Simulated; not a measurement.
**A free layer of GaPH2**

Computed with an electronic-structure code (DFT PBE+D3(BJ), scalar-relativistic, plane waves, PAW, unless a step's input says otherwise).

## (1) The starting structure

It takes space group P3m1 (No. 156, trigonal). The conventional cell has a = 3.740 Å, b = 3.740 Å, c = 32.000 Å, α = 90.00°, β = 90.00°, γ = 120.00°. Ga (site symmetry 3m) has 1 H at 1.53 Å as nearest neighbours. P (site symmetry 3m) has 1 H at 1.38 Å as nearest neighbours. Around H (site symmetry 3m) lie 1 Ga at 1.53 Å. Around H (site symmetry 3m) lie 1 P at 1.38 Å.

Coordinates:

```
CELL_PARAMETERS angstrom
3.73957 0.00000 0.00000
-1.86979 3.23856 0.00000
0.00000 0.00000 32.00000
ATOMIC_POSITIONS crystal
Ga 0.33333 0.66667 0.51193
P 0.66667 0.33333 0.48807
H 0.33333 0.66667 0.55974
H 0.66667 0.33333 0.44495
```

## (2) Probe: one point on a coarse mesh

Along c the cell is not periodic, so the sheet has no images above or below.

The input, input.yaml:

```yaml
crystal:
  lattice:
    - [3.73957, 0.0, 0.0]
    - [-1.869785, 3.2385626192, 0.0]
    - [0.0, 0.0, 32.0]
  atoms:
    - { symbol: Ga, position: [0.3333333333, 0.6666666667, 0.5119270833] }
    - { symbol: P, position: [0.6666666667, 0.3333333333, 0.4880729167] }
    - { symbol: H, position: [0.3333333333, 0.6666666667, 0.5597395833] }
    - { symbol: H, position: [0.6666666667, 0.3333333333, 0.4449479167] }
  periodic: [true, true, false]
basis:
  ecutwfc: 420
kpoints:
  mp_grid: { grid: [6, 6, 1] }
hamiltonian:
  xc: pbe
  dispersion: d3bj
scf:
  occupations: { method: gaussian, width: 0.1 }
output:
  forces: true
  stress: true
  eigenvalues: true
```

The run is started by

```bash
$ dft run input.yaml --threads 1 --pin off --max-ram 3072MiB --backend cpu --events-out ev --progress --plain --runs-dir out
```

**Question.** How long does this run take on 1 thread of an Arm CPU, shared host, and how much memory does it need?

About 4.2 s, with a peak of 0.41 GiB.
